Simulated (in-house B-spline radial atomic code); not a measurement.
**Lv²⁰⁺: excited configurations**

Wanted: excitation energies of Lv²⁰⁺ as differences of total energies (ΔSCF).

The numbers are computed with in-house B-spline radial atomic code version 1 (Dirac-Hartree-Fock, average of configuration, Fermi nucleus, basis-set limit), except any that are marked as measured or tabulated.

### 1 What is computed

- element: livermorium (Z = 116)
- charge: +20
- electrons: 96
- configuration: [Rn] 5f10
- Hamiltonian: Dirac-Coulomb
- nucleus: Fermi, rms radius 6.123 fm

The outer shells:

[Rn] 5f10
```
[Rn] core
5f [↑↓][↑↓][↑↓][↑ ][↑ ][↑ ][↑ ]
```

The boxes draw the filling by Hund's rule, which heavy ions in jj coupling don't follow; these runs average over all states of the configuration.

The configuration is taken from the isoelectronic series, and need not be the lowest at this charge.

The run's settings:

```ini
Z = 116
electrons = 96.0
configuration = [Rn] 5f10
hamiltonian = dirac
method = hf
spin_polarised = False
nucleus = fermi
rms_radius = 6.122588435307758
mass_number = 293
atomic_mass = 293.204583
speed_of_light = 137.035999084
```

From the earlier run of the reference: total energy -52066.613497 hartree. Levels, eight at most:

```tsv
orbital	occupation	energy (eV)	<r> (bohr)
5p3/2	4	-1006.08	0.5070
5d3/2	4	-818.90	0.5288
5d5/2	6	-778.07	0.5507
6s1/2	2	-595.10	0.7945
5f5/2	4.28571	-554.12	0.5946
5f7/2	5.71429	-544.41	0.6057
6p1/2	2	-539.28	0.8203
6p3/2	4	-451.74	0.9593
```

### 2 Configuration [Xe] 4f13 5d10 5f10 6s2 6p6 7f1

Settings: those of step 1 with these lines changed.

```diff
@@ -2,3 +2,3 @@
 electrons = 96.0
-configuration = [Rn] 5f10
+configuration = [Xe] 4f13 5d10 5f10 6s2 6p6 7f1
 hamiltonian = dirac
```

Main fields of the result record, rounded:

```text
{
  "status": "converged",
  "scf [iteration, energy, orbital gradient]": [
    [1, -51901.3613829, 4.74],
    [2, -51997.3073275, 1.29],
    [3, -52011.5700603, 0.417],
    [4, -52012.9013562, 0.152],
    [5, -52013.0326991, 0.0432],
    [6, -52013.052231, 0.00986],
    [7, -52013.0528857, 0.000369],
    [8, -52013.0528864, 3.04e-05],
    [9, -52013.0528864, 4.75e-07]
  ],
  "energy [hartree]": {"total": -52013.0528864, "kinetic": 77580.7893706, "nuclear": -145441.298768, "coulomb": 16544.9500579, "exact_exchange": -697.493547021},
  "breit [hartree]": {"gaunt": 102.2649, "retardation": -10.19348, "frequency_dependence": -2.98055},
  "qed [hartree]": {"uehling": -40.74288, "wichmann_kroll": 2.616415},
  "recoil [hartree]": 0.0441898,
  "orbitals [hartree, bohr; first row names the columns]": [
    ["name", "occ", "eps", "<r>"],
    ["1s1/2", 2.0, -7813.866, 0.0091519],
    ["2s1/2", 2.0, -1640.5822, 0.037478],
    ["2p1/2", 2.0, -1602.1048, 0.0287],
    ["2p3/2", 4.0, -1112.5199, 0.042827],
    ["3s1/2", 2.0, -461.59433, 0.099985],
    ["3p1/2", 2.0, -442.19523, 0.092024],
    ["3p3/2", 4.0, -322.2201, 0.11708],
    ["3d3/2", 4.0, -291.42574, 0.099704],
    ["3d5/2", 6.0, -272.03399, 0.10635],
    ["4s1/2", 2.0, -149.41177, 0.21424],
    ["4p1/2", 2.0, -139.67713, 0.2093],
    ["4p3/2", 4.0, -104.52256, 0.25331],
    ["4d3/2", 4.0, -89.267715, 0.24426],
    ["4d5/2", 6.0, -83.781167, 0.25567],
    ["5s1/2", 2.0, -53.278192, 0.41922],
    ["5p1/2", 2.0, -48.685834, 0.42367],
    ["5p3/2", 4.0, -38.07301, 0.50271],
    ["4f5/2", 5.5714, -64.067752, 0.23406],
    ["4f7/2", 7.4286, -62.446239, 0.2393],
    ["5d3/2", 4.0, -31.155739, 0.5229],
    ["5d5/2", 6.0, -29.613933, 0.54434],
    ["5f5/2", 4.2857, -21.318074, 0.58364],
    ["5f7/2", 5.7143, -20.944111, 0.59437],
    ["6s1/2", 2.0, -22.553887, 0.78491],
    ["6p1/2", 2.0, -20.473554, 0.80918],
    ["6p3/2", 4.0, -17.141482, 0.94449],
    ["7f5/2", 0.42857, -7.0205121, 2.0001],
    ["7f7/2", 0.57143, -6.9705806, 2.0172]
  ],
  "sum_r [bohr^k]": {"-1": 1255.105, "1": 33.59227, "2": 22.73745},
  "energy_minus_base [hartree]": 53.5606102
}
```

Run time: 1.8 s. Hardware: 1 thread, shared host.

energy_minus_base is the energy less that of the reference run.

### 3 Configuration [Xe] 4f13 5d10 5f10 6s2 6p6 9p1

Settings: those of step 2 with these lines changed.

```diff
@@ -2,3 +2,3 @@
 electrons = 96.0
-configuration = [Xe] 4f13 5d10 5f10 6s2 6p6 7f1
+configuration = [Xe] 4f13 5d10 5f10 6s2 6p6 9p1
 hamiltonian = dirac
```

Results of the run:

```text
{
  "status": "converged",
  "scf [iteration, energy, orbital gradient]": [
    [1, -51898.9625317, 4.74],
    [2, -51995.2177875, 1.31],
    [3, -52009.5399831, 0.423],
    [4, -52010.8708741, 0.152],
    [5, -52011.0017912, 0.0429],
    [6, -52011.0211526, 0.00977],
    [7, -52011.0218002, 0.000361],
    [8, -52011.0218007, 3.07e-05],
    [9, -52011.0218007, 4.02e-07]
  ],
  "energy [hartree]": {"total": -52011.0218007, "kinetic": 77579.6728591, "nuclear": -145419.129236, "coulomb": 16525.8757382, "exact_exchange": -697.441161644},
  "breit [hartree]": {"gaunt": 102.2693, "retardation": -10.19402, "frequency_dependence": -2.980907},
  "qed [hartree]": {"uehling": -40.74333, "wichmann_kroll": 2.616449},
  "recoil [hartree]": 0.0441867,
  "orbitals [hartree, bohr; first row names the columns]": [
    ["name", "occ", "eps", "<r>"],
    ["1s1/2", 2.0, -7814.0618, 0.0091519],
    ["2s1/2", 2.0, -1640.7874, 0.037478],
    ["2p1/2", 2.0, -1602.3081, 0.0287],
    ["2p3/2", 4.0, -1112.7266, 0.042827],
    ["3s1/2", 2.0, -461.80631, 0.099985],
    ["3p1/2", 2.0, -442.4069, 0.092024],
    ["3p3/2", 4.0, -322.43168, 0.11708],
    ["3d3/2", 4.0, -291.63681, 0.099704],
    ["3d5/2", 6.0, -272.24522, 0.10635],
    ["4s1/2", 2.0, -149.61966, 0.21424],
    ["4p1/2", 2.0, -139.88517, 0.2093],
    ["4p3/2", 4.0, -104.72838, 0.2533],
    ["4d3/2", 4.0, -89.473325, 0.24425],
    ["4d5/2", 6.0, -83.986261, 0.25566],
    ["5s1/2", 2.0, -53.47671, 0.41917],
    ["5p1/2", 2.0, -48.883812, 0.42361],
    ["5p3/2", 4.0, -38.267702, 0.50262],
    ["4f5/2", 5.5714, -64.273674, 0.23405],
    ["4f7/2", 7.4286, -62.651897, 0.23928],
    ["5d3/2", 4.0, -31.348622, 0.52278],
    ["5d5/2", 6.0, -29.80595, 0.5442],
    ["5f5/2", 4.2857, -21.50738, 0.5834],
    ["5f7/2", 5.7143, -21.13294, 0.59411],
    ["6s1/2", 2.0, -22.73618, 0.78437],
    ["6p1/2", 2.0, -20.653554, 0.80853],
    ["6p3/2", 4.0, -17.313562, 0.94353],
    ["9p1/2", 0.33333, -5.2260047, 2.9985],
    ["9p3/2", 0.66667, -4.8270189, 3.2475]
  ],
  "sum_r [bohr^k]": {"-1": 1254.914, "1": 34.73597, "2": 29.32915},
  "energy_minus_base [hartree]": 55.5916959
}
```

Wall time 1.8 s (1 thread, shared host).

### 4 Configuration [Xe] 4f14 5d9 5f10 6s2 6p6 9p1

Settings: those of step 3 with these lines changed.

```diff
@@ -2,3 +2,3 @@
 electrons = 96.0
-configuration = [Xe] 4f13 5d10 5f10 6s2 6p6 9p1
+configuration = [Xe] 4f14 5d9 5f10 6s2 6p6 9p1
 hamiltonian = dirac
```

Results of the run:

```text
{
  "status": "converged",
  "scf [iteration, energy, orbital gradient]": [
    [1, -51940.4259464, 4.74],
    [2, -52029.2035159, 1.24],
    [3, -52041.2257372, 0.392],
    [4, -52042.3547415, 0.144],
    [5, -52042.473191, 0.043],
    [6, -52042.488698, 0.0108],
    [7, -52042.4894328, 0.000351],
    [8, -52042.4894332, 3.15e-05],
    [9, -52042.4894332, 3.26e-07]
  ],
  "energy [hartree]": {"total": -52042.4894332, "kinetic": 77602.5377024, "nuclear": -145548.906169, "coulomb": 16604.0324534, "exact_exchange": -700.153419977},
  "breit [hartree]": {"gaunt": 102.2586, "retardation": -10.1885, "frequency_dependence": -2.978495},
  "qed [hartree]": {"uehling": -40.73905, "wichmann_kroll": 2.616173},
  "recoil [hartree]": 0.04419009,
  "orbitals [hartree, bohr; first row names the columns]": [
    ["name", "occ", "eps", "<r>"],
    ["1s1/2", 2.0, -7812.9074, 0.0091519],
    ["2s1/2", 2.0, -1639.5273, 0.037476],
    ["2p1/2", 2.0, -1601.0794, 0.028699],
    ["2p3/2", 4.0, -1111.4406, 0.042824],
    ["3s1/2", 2.0, -460.39106, 0.099989],
    ["3p1/2", 2.0, -441.00468, 0.092026],
    ["3p3/2", 4.0, -321.04084, 0.1171],
    ["3d3/2", 4.0, -290.25089, 0.099731],
    ["3d5/2", 6.0, -270.85657, 0.10639],
    ["4s1/2", 2.0, -148.53395, 0.21462],
    ["4p1/2", 2.0, -138.79232, 0.20971],
    ["4p3/2", 4.0, -103.82864, 0.25399],
    ["4d3/2", 4.0, -88.557644, 0.24534],
    ["4d5/2", 6.0, -83.114212, 0.2569],
    ["5s1/2", 2.0, -53.036483, 0.42086],
    ["5p1/2", 2.0, -48.432166, 0.42548],
    ["5p3/2", 4.0, -37.939683, 0.50513],
    ["4f5/2", 6.0, -63.224243, 0.23566],
    ["4f7/2", 8.0, -61.62029, 0.24099],
    ["5d3/2", 3.6, -31.096841, 0.52584],
    ["5d5/2", 5.4, -29.581046, 0.54729],
    ["5f5/2", 4.2857, -21.286074, 0.58862],
    ["5f7/2", 5.7143, -20.920519, 0.5993],
    ["6s1/2", 2.0, -22.643254, 0.78736],
    ["6p1/2", 2.0, -20.566514, 0.81184],
    ["6p3/2", 4.0, -17.25162, 0.94674],
    ["9p1/2", 0.33333, -5.216326, 3.004],
    ["9p3/2", 0.66667, -4.8185106, 3.2532]
  ],
  "sum_r [bohr^k]": {"-1": 1256.033, "1": 34.60531, "2": 29.30684},
  "energy_minus_base [hartree]": 24.1240634
}
```

Run time: 1.8 s. Hardware: 1 thread, shared host.

### 5 [Xe] 4f14 5d10 5f10 6s2 6p5 9p1

Settings: those of step 4 with these lines changed.

```diff
@@ -2,3 +2,3 @@
 electrons = 96.0
-configuration = [Xe] 4f14 5d9 5f10 6s2 6p6 9p1
+configuration = [Xe] 4f14 5d10 5f10 6s2 6p5 9p1
 hamiltonian = dirac
```

Results of the run:

```text
{
  "status": "converged",
  "scf [iteration, energy, orbital gradient]": [
    [1, -51952.6594792, 4.75],
    [2, -52040.5081933, 1.38],
    [3, -52052.6480717, 0.42],
    [4, -52053.7685949, 0.143],
    [5, -52053.8836524, 0.0485],
    [6, -52053.8992167, 0.0106],
    [7, -52053.8999093, 0.000278],
    [8, -52053.8999095, 2.62e-05],
    [9, -52053.8999095, 4.84e-07]
  ],
  "energy [hartree]": {"total": -52053.8999095, "kinetic": 77607.9220431, "nuclear": -145606.317443, "coulomb": 16646.4703269, "exact_exchange": -701.974836071},
  "breit [hartree]": {"gaunt": 102.2573, "retardation": -10.18915, "frequency_dependence": -2.976342},
  "qed [hartree]": {"uehling": -40.73476, "wichmann_kroll": 2.615858},
  "recoil [hartree]": 0.04418334,
  "orbitals [hartree, bohr; first row names the columns]": [
    ["name", "occ", "eps", "<r>"],
    ["1s1/2", 2.0, -7812.3704, 0.0091518],
    ["2s1/2", 2.0, -1638.9456, 0.037476],
    ["2p1/2", 2.0, -1600.5016, 0.028699],
    ["2p3/2", 4.0, -1110.8586, 0.042825],
    ["3s1/2", 2.0, -459.84221, 0.099994],
    ["3p1/2", 2.0, -440.45016, 0.092032],
    ["3p3/2", 4.0, -320.50005, 0.11711],
    ["3d3/2", 4.0, -289.70518, 0.099734],
    ["3d5/2", 6.0, -270.31438, 0.1064],
    ["4s1/2", 2.0, -148.03439, 0.21465],
    ["4p1/2", 2.0, -138.29285, 0.20974],
    ["4p3/2", 4.0, -103.34032, 0.25408],
    ["4d3/2", 4.0, -88.079106, 0.24516],
    ["4d5/2", 6.0, -82.639287, 0.2567],
    ["5s1/2", 2.0, -52.650461, 0.42167],
    ["5p1/2", 2.0, -48.067928, 0.42683],
    ["5p3/2", 4.0, -37.639207, 0.50733],
    ["4f5/2", 6.0, -62.73482, 0.2358],
    ["4f7/2", 8.0, -61.132505, 0.24113],
    ["5d3/2", 4.0, -30.758999, 0.52777],
    ["5d5/2", 6.0, -29.25691, 0.54965],
    ["5f5/2", 4.2857, -21.01435, 0.59225],
    ["5f7/2", 5.7143, -20.657171, 0.60323],
    ["6s1/2", 2.0, -22.385845, 0.79022],
    ["6p1/2", 1.6667, -20.37656, 0.8154],
    ["6p3/2", 3.3333, -17.118867, 0.95123],
    ["9p1/2", 0.33333, -5.20092, 3.0123],
    ["9p3/2", 0.66667, -4.8047916, 3.2619]
  ],
  "sum_r [bohr^k]": {"-1": 1256.527, "1": 34.35102, "2": 28.93676},
  "energy_minus_base [hartree]": 12.7135872
}
```

It took 1.8 s on 1 thread, shared host.

### 6 Configuration [Rn] 5f9 8g1

Settings: those of step 5 with these lines changed.

```diff
@@ -2,3 +2,3 @@
 electrons = 96.0
-configuration = [Xe] 4f14 5d10 5f10 6s2 6p5 9p1
+configuration = [Rn] 5f9 8g1
 hamiltonian = dirac
```

Results of the run:

```text
{
  "status": "converged",
  "scf [iteration, energy, orbital gradient]": [
    [1, -51950.9159166, 4.74],
    [2, -52038.5026233, 1.16],
    [3, -52049.4428325, 0.384],
    [4, -52050.4947641, 0.143],
    [5, -52050.6104595, 0.0378],
    [6, -52050.6245556, 0.0105],
    [7, -52050.6252282, 0.000341],
    [8, -52050.6252288, 2.92e-05],
    [9, -52050.6252288, 4.95e-07]
  ],
  "energy [hartree]": {"total": -52050.6252288, "kinetic": 77611.1889284, "nuclear": -145574.371958, "coulomb": 16614.0157302, "exact_exchange": -701.457929155},
  "breit [hartree]": {"gaunt": 102.2886, "retardation": -10.19331, "frequency_dependence": -2.978618},
  "qed [hartree]": {"uehling": -40.7378, "wichmann_kroll": 2.61609},
  "recoil [hartree]": 0.04417888,
  "orbitals [hartree, bohr; first row names the columns]": [
    ["name", "occ", "eps", "<r>"],
    ["1s1/2", 2.0, -7812.6777, 0.0091518],
    ["2s1/2", 2.0, -1639.3193, 0.037477],
    ["2p1/2", 2.0, -1600.862, 0.028699],
    ["2p3/2", 4.0, -1111.2433, 0.042825],
    ["3s1/2", 2.0, -460.26667, 0.099993],
    ["3p1/2", 2.0, -440.87247, 0.092031],
    ["3p3/2", 4.0, -320.92251, 0.11711],
    ["3d3/2", 4.0, -290.12291, 0.099733],
    ["3d5/2", 6.0, -270.73376, 0.10639],
    ["4s1/2", 2.0, -148.43296, 0.21461],
    ["4p1/2", 2.0, -138.69315, 0.2097],
    ["4p3/2", 4.0, -103.72677, 0.25401],
    ["4d3/2", 4.0, -88.463609, 0.2451],
    ["4d5/2", 6.0, -83.020608, 0.25662],
    ["5s1/2", 2.0, -52.987152, 0.42115],
    ["5p1/2", 2.0, -48.398431, 0.42583],
    ["5p3/2", 4.0, -37.927929, 0.50547],
    ["4f5/2", 6.0, -63.119054, 0.23571],
    ["4f7/2", 8.0, -61.515198, 0.24104],
    ["5d3/2", 4.0, -31.016208, 0.52654],
    ["5d5/2", 6.0, -29.501339, 0.54812],
    ["6s1/2", 2.0, -22.625851, 0.78801],
    ["6p1/2", 2.0, -20.550592, 0.81259],
    ["6p3/2", 4.0, -17.243, 0.94774],
    ["5f5/2", 3.8571, -21.272498, 0.58926],
    ["5f7/2", 5.1429, -20.908886, 0.59999],
    ["8g7/2", 0.44444, -4.080554, 3.3709],
    ["8g9/2", 0.55556, -4.0748223, 3.3767]
  ],
  "sum_r [bohr^k]": {"-1": 1256.252, "1": 34.7746, "2": 31.02649},
  "energy_minus_base [hartree]": 15.9882678
}
```

Wall time 2 s (1 thread, shared host).

### 7 The excitation energies

| net move | configuration | energy above the reference (eV) | largest <r> (bohr) |
| --- | --- | --- | --- |
| 6p → 9p | [Xe] 4f14 5d10 5f10 6s2 6p5 9p1 | 345.95 | 3.26 |
| 5f → 8g | [Rn] 5f9 8g1 | 435.06 | 3.38 |
| 5d → 9p | [Xe] 4f14 5d9 5f10 6s2 6p6 9p1 | 656.45 | 3.25 |
| 4f → 7f | [Xe] 4f13 5d10 5f10 6s2 6p6 7f1 | 1457.46 | 2.02 |
| 4f → 9p | [Xe] 4f13 5d10 5f10 6s2 6p6 9p1 | 1512.73 | 3.25 |

Quantum defects of the promoted electron, δ = n − ζ/√(−2ε) with ζ = 21 and ε its orbital energy in hartree:

| promotion | δ |
| --- | --- |
| 6p → 9p | 2.317 |
| 5f → 8g | 0.646 |
| 5d → 9p | 2.327 |
| 4f → 7f | 1.384 |
| 4f → 9p | 2.333 |

**Reading.** The energies run from 345.95 eV (6p → 9p) to 1512.73 eV (4f → 9p). Koopmans' estimate of the ionisation threshold is 451.74 eV; 3 configurations exceed it by over 2 % and could autoionise. Two partly filled shells share a symmetry and can mix in the average, which may lower the energy, for: 6p → 9p; 4f → 7f; 4f → 9p. These are averages over configurations, without correlation, not spectroscopic levels.
